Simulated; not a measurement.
# NiO, 16 atoms: a single-point run on a GPU

Aim: a converged self-consistent solution for NiO in a cell of 16 atoms, and what it costs in time.

Program: development build. Level of theory: DFT, HSE06, PAW, task scf. These are calculated values, not measurements.

## 1. The structure to begin with

Symmetry: Fm-3m, No. 225, cubic system. The conventional cell has a = 4.170 Å, b = 4.170 Å, c = 4.170 Å, α = 90.00°, β = 90.00°, γ = 90.00°. Ni (site symmetry m-3m) has 6 O at 2.08 to 2.09 Å as nearest neighbours. Around O (site symmetry m-3m) lie 6 Ni at 2.08 Å.

As a file:

```cif
data_structure
_symmetry_space_group_name_H-M 'Fm-3m'
_symmetry_Int_Tables_number 225
_cell_length_a 4.1700
_cell_length_b 4.1700
_cell_length_c 4.1700
_cell_angle_alpha 90.000
_cell_angle_beta 90.000
_cell_angle_gamma 90.000
_cell_volume 72.51
loop_
_atom_site_label
_atom_site_type_symbol
_atom_site_symmetry_multiplicity
_atom_site_Wyckoff_symbol
_atom_site_fract_x
_atom_site_fract_y
_atom_site_fract_z
_atom_site_occupancy
Ni1 Ni 4 a 0.00000 0.00000 0.00000 1
O1 O 4 b 0.00000 0.00000 0.50000 1
```

## 2. The calculation

Input file input.yaml:

```yaml
crystal:
  lattice:
    - [4.170000, 2.085000, 2.085000]
    - [4.170000, 8.340000, 4.170000]
    - [4.170000, 4.170000, 8.340000]
  atoms:
    - {symbol: Ni, position: [0.00000000, 0.00000000, 0.00000000], spin: 2.0}
    - {symbol: Ni, position: [0.50000000, 0.25000000, 0.25000000], spin: -2.0}
    - {symbol: Ni, position: [0.00000000, 0.00000000, 0.50000000], spin: 2.0}
    - {symbol: Ni, position: [0.50000000, 0.25000000, 0.75000000], spin: -2.0}
    - {symbol: Ni, position: [0.00000000, 0.50000000, 0.00000000], spin: 2.0}
    - {symbol: Ni, position: [0.50000000, 0.75000000, 0.25000000], spin: -2.0}
    - {symbol: Ni, position: [0.00000000, 0.50000000, 0.50000000], spin: 2.0}
    - {symbol: Ni, position: [0.50000000, 0.75000000, 0.75000000], spin: -2.0}
    - {symbol: O, position: [0.25000000, 0.12500000, 0.12500000]}
    - {symbol: O, position: [0.75000000, 0.37500000, 0.37500000]}
    - {symbol: O, position: [0.25000000, 0.12500000, 0.62500000]}
    - {symbol: O, position: [0.75000000, 0.37500000, 0.87500000]}
    - {symbol: O, position: [0.25000000, 0.62500000, 0.12500000]}
    - {symbol: O, position: [0.75000000, 0.87500000, 0.37500000]}
    - {symbol: O, position: [0.25000000, 0.62500000, 0.62500000]}
    - {symbol: O, position: [0.75000000, 0.87500000, 0.87500000]}
kpoints: {mp_grid: {grid: [2, 2, 2]}}
hamiltonian:
  xc: hse06
  pseudopotentials: {kind: paw}
magnetization: {spin_polarized: true}
scf:
  occupations: {method: fixed}
output:
  forces: true
```

The run is started by

```sh
$ dft run input.yaml --threads 11 --devices=0, --pin=auto --events-out ev
```

Output is read from the event file ev (JSON lines; wall_s counts from the launch). This is an excerpt: events on set-up of hardware, phases and memory, routine notices, empty fields, the tables of k points, levels and occupations and some bookkeeping fields are left out, and numbers are rounded. The stream was stored slimmed: long arrays are kept only as their count, sum of squares and largest size, and of events that repeat many times not all were kept.

ev:

```text
{"event":"step_started","wall_s":0.001,"data":{"kind":"scf"}}
{"event":"scf_started","wall_s":0.351,"data":{"index":0,"role":"warmup_semilocal_functional"}}
{"event":"scf_iter","wall_s":2.878,"data":{"iter":1,"output_side_evaluated":false,"harris_foulkes_ev":-51268.484301,"e_count_term_ev":0.0,"delta":0.267467,"dr2_ev":199.360969,"dr2_mag_ev":35.013053,"dr2_mag_gated":true,"dr2_onsite_ev":0.356903,"dr2_onsite_gated":true,"dr2_pauli_tau_gated":false,"ethr_ev":0.1,"mixer_reset":false,"mag_mub":0.0,"beta_mag":0.3,"m_abs_mub":4.464101}}
{"event":"scf_iter","wall_s":3.120,"data":{"iter":2,"output_side_evaluated":false,"harris_foulkes_ev":-51270.140497,"e_count_term_ev":0.0,"abs_delta_harris_foulkes_plus_count_term_ev":1.656196,"delta":0.185078,"dr2_ev":123.125426,"dr2_mag_ev":2.216477,"dr2_mag_gated":true,"dr2_onsite_ev":1.232283,"dr2_onsite_gated":true,"dr2_pauli_tau_gated":false,"band_drift_ev":7.949339,"ethr_ev":0.1,"mixer_reset":false,"mag_mub":0.0,"beta_mag":0.240675,"m_abs_mub":13.767069}}
{"event":"scf_iter","wall_s":3.522,"data":{"iter":3,"output_side_evaluated":false,"harris_foulkes_ev":-51245.885352,"e_count_term_ev":0.0,"abs_delta_harris_foulkes_plus_count_term_ev":24.255145,"delta":0.04855,"dr2_ev":4.282777,"dr2_mag_ev":0.907754,"dr2_mag_gated":true,"dr2_onsite_ev":0.39288,"dr2_onsite_gated":true,"dr2_pauli_tau_gated":false,"band_drift_ev":3.485868,"ethr_ev":0.00244,"mixer_reset":false,"mag_mub":0.0,"beta_mag":0.459072,"m_abs_mub":11.713719,"period2_ratio":0.388653}}
{"event":"scf_iter","wall_s":3.777,"data":{"iter":4,"output_side_evaluated":false,"harris_foulkes_ev":-51247.380819,"e_count_term_ev":0.0,"abs_delta_harris_foulkes_plus_count_term_ev":1.495466,"delta":0.02777,"dr2_ev":2.24602,"dr2_mag_ev":0.368095,"dr2_mag_gated":true,"dr2_onsite_ev":0.02723,"dr2_onsite_gated":true,"dr2_pauli_tau_gated":false,"band_drift_ev":0.893552,"ethr_ev":0.002231,"mixer_reset":false,"mag_mub":0.0,"beta_mag":0.493734,"m_abs_mub":11.340571,"period2_ratio":1.57157}}
{"event":"scf_iter","wall_s":3.953,"data":{"iter":5,"output_side_evaluated":false,"harris_foulkes_ev":-51247.29968,"e_count_term_ev":0.0,"abs_delta_harris_foulkes_plus_count_term_ev":0.08114,"delta":0.006527,"dr2_ev":0.06895,"dr2_mag_ev":0.02312,"dr2_mag_gated":true,"dr2_onsite_ev":0.00481,"dr2_onsite_gated":true,"dr2_pauli_tau_gated":false,"band_drift_ev":0.306411,"ethr_ev":0.00117,"mixer_reset":false,"mag_mub":0.0,"beta_mag":0.459717,"m_abs_mub":12.129729,"period2_ratio":0.489803}}
{"event":"scf_iter","wall_s":4.262,"data":{"iter":6,"output_side_evaluated":false,"harris_foulkes_ev":-51247.34031,"e_count_term_ev":0.0,"abs_delta_harris_foulkes_plus_count_term_ev":0.04063,"delta":0.006885,"dr2_ev":0.08192,"dr2_mag_ev":0.02013,"dr2_mag_gated":true,"dr2_onsite_ev":0.001497,"dr2_onsite_gated":true,"dr2_pauli_tau_gated":false,"band_drift_ev":0.227475,"ethr_ev":3.591e-05,"mixer_reset":false,"mag_mub":0.0,"beta_mag":0.565018,"m_abs_mub":12.311774,"period2_ratio":1.241525}}
{"event":"scf_iter","wall_s":4.495,"data":{"iter":7,"output_side_evaluated":false,"harris_foulkes_ev":-51247.376796,"e_count_term_ev":0.0,"abs_delta_harris_foulkes_plus_count_term_ev":0.03649,"delta":0.01097,"dr2_ev":0.314654,"dr2_mag_ev":0.01436,"dr2_mag_gated":true,"dr2_onsite_ev":0.0007458,"dr2_onsite_gated":true,"dr2_pauli_tau_gated":false,"band_drift_ev":0.204281,"ethr_ev":3.591e-05,"mixer_reset":false,"mag_mub":0.0,"beta_mag":0.345657,"m_abs_mub":12.338706,"period2_ratio":0.716262}}
{"event":"scf_iter","wall_s":4.711,"data":{"iter":8,"output_side_evaluated":false,"harris_foulkes_ev":-51247.343789,"e_count_term_ev":0.0,"abs_delta_harris_foulkes_plus_count_term_ev":0.03301,"delta":0.002972,"dr2_ev":0.01501,"dr2_mag_ev":0.00654,"dr2_mag_gated":true,"dr2_onsite_ev":0.0001145,"dr2_onsite_gated":true,"dr2_pauli_tau_gated":false,"band_drift_ev":0.179716,"ethr_ev":3.591e-05,"mixer_reset":false,"mag_mub":0.0,"beta_mag":0.506935,"m_abs_mub":12.345142}}
{"event":"scf_iter","wall_s":4.886,"data":{"iter":9,"output_side_evaluated":false,"harris_foulkes_ev":-51247.342885,"e_count_term_ev":0.0,"abs_delta_harris_foulkes_plus_count_term_ev":0.0009047,"delta":0.001465,"dr2_ev":0.004317,"dr2_mag_ev":0.001579,"dr2_mag_gated":true,"dr2_onsite_ev":4.943e-05,"dr2_onsite_gated":true,"dr2_pauli_tau_gated":false,"band_drift_ev":0.03558,"ethr_ev":7.816e-06,"mixer_reset":false,"mag_mub":0.0,"beta_mag":0.572285,"m_abs_mub":12.347689}}
{"event":"scf_iter","wall_s":5.085,"data":{"iter":10,"output_side_evaluated":false,"harris_foulkes_ev":-51247.342625,"e_count_term_ev":0.0,"abs_delta_harris_foulkes_plus_count_term_ev":0.0002596,"delta":0.0005168,"dr2_ev":0.0004325,"dr2_mag_ev":0.0001532,"dr2_mag_gated":true,"dr2_onsite_ev":6.979e-06,"dr2_onsite_gated":true,"dr2_pauli_tau_gated":false,"band_drift_ev":0.02048,"ethr_ev":2.249e-06,"mixer_reset":false,"mag_mub":0.0,"beta_mag":0.786143,"m_abs_mub":12.350735,"period2_ratio":1.883948}}
{"event":"scf_iter","wall_s":5.307,"data":{"iter":11,"output_side_evaluated":false,"harris_foulkes_ev":-51247.342596,"e_count_term_ev":0.0,"abs_delta_harris_foulkes_plus_count_term_ev":2.884e-05,"delta":2.724e-05,"dr2_ev":1.815e-06,"dr2_mag_ev":3.207e-07,"dr2_mag_gated":true,"dr2_onsite_ev":6.204e-08,"dr2_onsite_gated":true,"dr2_pauli_tau_gated":false,"band_drift_ev":0.008894,"ethr_ev":2.252e-07,"mixer_reset":false,"mag_mub":0.0,"beta_mag":0.731736,"m_abs_mub":12.351431,"period2_ratio":1.693777}}
{"event":"scf_iter","wall_s":5.870,"data":{"iter":12,"output_side_evaluated":false,"harris_foulkes_ev":-51247.342598,"e_count_term_ev":0.0,"abs_delta_harris_foulkes_plus_count_term_ev":2.152e-06,"delta":1.008e-05,"dr2_ev":2.213e-07,"dr2_mag_ev":4.61e-08,"dr2_mag_gated":true,"dr2_onsite_ev":1.365e-08,"dr2_onsite_gated":true,"dr2_pauli_tau_gated":false,"band_drift_ev":0.0003691,"ethr_ev":9.455e-10,"mixer_reset":false,"mag_mub":0.0,"beta_mag":0.704907,"m_abs_mub":12.352092,"period2_ratio":1.015819}}
{"event":"scf_iter","wall_s":6.227,"data":{"iter":13,"free_energy_ev":-51247.342598,"output_side_evaluated":true,"harris_foulkes_ev":-51247.342598,"e_count_term_ev":0.0,"abs_delta_harris_foulkes_plus_count_term_ev":1.329e-08,"delta":3.866e-06,"dr2_ev":2.589e-08,"dr2_mag_ev":9.5e-09,"dr2_mag_gated":true,"dr2_onsite_ev":1.833e-09,"dr2_onsite_gated":true,"dr2_pauli_tau_gated":false,"band_drift_ev":7.14e-05,"ethr_ev":1.152e-10,"mixer_reset":false,"mag_mub":0.0,"m_abs_mub":12.352202}}
{"event":"scf_done","wall_s":6.227,"data":{"n_iterations":13,"n_hpsi":54899,"n_hpsi_bands":0,"free_energy_ev":-51247.342598,"lagrangian_ev":-51247.342598,"components":{"e_band":-2626.637545,"e_kinetic":4012.863437,"e_local":-26275.013587,"e_nonlocal":-477.86484,"e_hartree":13569.778546,"e_xc":-1456.979137,"e_vxc":-1871.209256,"e_exx":0.0,"e_hubbard":0.0,"e_vhub":0.0,"e_paw":-14570.490077,"e_vpaw":-5154.967569,"e_augmentation_tail":0.01443,"e_vtau":0.0,"e_constraint_dc":0.0,"e_ewald":-26049.65137,"e_disp":0.0,"e_smearing":0.0,"e_veff_alias":-1.455e-10,"e_penalty":0.0},"n_electrons":192.0,"spin_occupation_sums":[96.0,96.0],"spin_contamination":6.351561,"fermi_energy_ev":13.829265,"magnetization_mub":0.0,"absolute_magnetization_mub":12.352202,"site_moments_mub":[1.392282,-1.392278,1.392282,-1.392278,1.392282,-1.392278,1.392282,-1.392278,-6.203e-07,-6.203e-07,-6.203e-07,-6.203e-07,-6.203e-07,-6.203e-07,-6.203e-07,-6.203e-07],"missing_band_search":"not_applicable","greatest_one_centre_occupation":{"electrons":1.001566,"limit":2.0,"site":7,"element":"Ni","l":1},"post_processed":false,"stopped_at_budget":false,"ns_held":false,"mixing_algorithm":"MSR1","dielectric_reading":{"why":"role_reports_no_result"}}}
{"event":"scf_started","wall_s":6.235,"data":{"index":1,"role":"production"}}
[... left out: 7 scf_iter, 1 scf_done ...]
{"event":"hybrid_cycle","wall_s":20.581,"data":{"n":1,"exchange_loop_cycle":1,"n_ace_builds":2,"fock_grid_precision":"f64","dexx_ev":1.213954,"tail_ev":0.01298,"tail_in_hand":true,"trace_gap_ev":0.0,"free_energy_ev":-51242.454319,"first_inner_dr2_mag_ev":1.374908,"first_inner_dr2_mag_risen":false,"orbital_symmetrization_band_energy_change_ev":2.195e-06}}
[... left out: 1 scf_started, 7 scf_iter, 1 scf_done ...]
{"event":"hybrid_cycle","wall_s":29.872,"data":{"n":2,"exchange_loop_cycle":2,"frozen_exchange_descent_ev":0.003999,"d_filled_level_ev":0.01177,"d_filling":0.0,"filled_level_tail_rate":0.05215,"filled_level_tail_ev":0.0006477,"n_ace_builds":3,"fock_grid_precision":"f64","dexx_ev":0.0002547,"tail_ev":2.198e-05,"tail_in_hand":true,"trace_gap_ev":0.0,"free_energy_ev":-51242.458448,"orbital_symmetrization_band_energy_change_ev":4.997e-10}}
{"event":"scf_started","wall_s":29.872,"data":{"index":3,"role":"production"}}
[... left out: 4 scf_iter ...]
{"event":"scf_done","wall_s":34.505,"data":{"n_iterations":4,"n_hpsi":22224,"n_hpsi_bands":0,"free_energy_ev":-51242.458455,"lagrangian_ev":-51242.458455,"components":{"e_band":-3259.730617,"e_kinetic":4006.151508,"e_local":-26269.171131,"e_nonlocal":-457.443304,"e_hartree":13567.527571,"e_xc":-1164.947606,"e_vxc":-1483.570232,"e_exx":-936.883051,"e_hubbard":0.0,"e_vhub":0.0,"e_paw":-13938.056509,"e_vpaw":-4317.028674,"e_augmentation_tail":0.01459,"e_vtau":0.0,"e_constraint_dc":0.0,"e_ewald":-26049.65137,"e_disp":0.0,"e_smearing":0.0,"e_veff_alias":0.0008488,"e_penalty":0.0},"n_electrons":192.0,"spin_occupation_sums":[96.0,96.0],"spin_contamination":7.703599,"fermi_energy_ev":12.152192,"magnetization_mub":0.0,"absolute_magnetization_mub":14.727094,"site_moments_mub":[1.678149,-1.678149,1.678149,-1.678149,1.678149,-1.678149,1.678149,-1.678149,-1.231e-07,-1.231e-07,-1.231e-07,-1.231e-07,-1.231e-07,-1.231e-07,-1.231e-07,-1.231e-07],"missing_band_search":"not_applicable","greatest_one_centre_occupation":{"electrons":1.002423,"limit":2.0,"site":6,"element":"Ni","l":1},"post_processed":false,"stopped_at_budget":false,"ns_held":false,"mixing_algorithm":"MSR1","scf_correction_max_component_ev_ang":1.261e-05,"dielectric_reading":{"why":"fock_operator"}}}
{"event":"hybrid_cycle","wall_s":36.073,"data":{"n":3,"exchange_loop_cycle":3,"frozen_exchange_descent_ev":6.688e-06,"d_filled_level_ev":0.0005771,"d_filling":0.0,"filled_level_tail_rate":0.08683,"filled_level_tail_ev":5.488e-05,"n_ace_builds":4,"fock_grid_precision":"f64","dexx_ev":9.995e-07,"tail_ev":1.004e-07,"tail_in_hand":true,"trace_gap_ev":0.0,"free_energy_ev":-51242.458455,"first_inner_dr2_mag_ev":2.8e-07,"first_inner_dr2_mag_risen":false,"magnetization_growth":1.000057,"held_by_growth":false,"orbital_symmetrization_band_energy_change_ev":2.081e-12}}
{"event":"finished","wall_s":40.901,"data":{"n_iterations":31,"converged":true,"free_energy_ev":-51242.458455,"memory":{"peak_rss_gib":2.701965},"forces_ev_ang":[[0.0,0.0,0.0],[0.0,0.0,0.0],[0.0,0.0,0.0],[0.0,0.0,0.0],[0.0,0.0,0.0],[0.0,0.0,0.0],[0.0,0.0,0.0],[0.0,0.0,0.0],[4.45e-06,-2.474e-06,-2.474e-06],[-4.45e-06,2.474e-06,2.474e-06],[4.45e-06,-2.474e-06,-2.474e-06],[-4.45e-06,2.474e-06,2.474e-06],[4.45e-06,-2.474e-06,-2.474e-06],[-4.45e-06,2.474e-06,2.474e-06],[4.45e-06,-2.474e-06,-2.474e-06],[-4.45e-06,2.474e-06,2.474e-06]]}}
{"event":"device_alloc_peak","wall_s":40.999,"data":{"alloc_peak_gib":[11.050588]}}
{"event":"step_finished","wall_s":40.999,"data":{"kind":"scf"}}
```

Run time: 42 s. Hardware: 1 × NVIDIA GB300 with 11 threads of Arm Neoverse V2 (Grace), host not shared; peak host memory 2.7 GiB. Peak allocation on the GPU: 11 GiB.

## 3. Derived from the events

Residual in the first SCF:

(pass, log10 dr2): (1, 2.3), (2, 2.1), (3, 0.6), (4, 0.4), (5, -1.2), (6, -1.1), (7, -0.5), (8, -1.8), (9, -2.4), (10, -3.4), (11, -5.7), (12, -6.7), (13, -7.6)

The clock, by part of the run:

| stage | seconds | share (%) |
| --- | --- | --- |
| start-up | 0.35 | 1 |
| first SCF | 5.9 | 14 |
| all after it | 35 | 85 |

## 4. Results

| quantity | value |
| --- | --- |
| time per pass of the first SCF | 0.45 s |
| free energy | -51242.4585 eV (-3202.6537 eV/atom) |
| electrons solved for | 192 |
| SCF passes in all | 31 |
| total and absolute magnetisation | 0.00, 14.73 μB |
| site moments | Ni -1.68 to +1.68, O -0.00 μB |
| largest force | 0.000 eV/Å |
| cycles of the exchange loop | 3 |
| wall time | 42 s (1 × NVIDIA GB300 with 11 threads of Arm Neoverse V2 (Grace), host not shared) |

**Reading.** Of the time up to the last event, 85 % went to the work after the first SCF. The moments cancel; this is the state that this run reached, and no search of other orders stands behind it. The k sampling stands for a supercell only 5 Å thick at its thinnest, so the values belong to these settings.
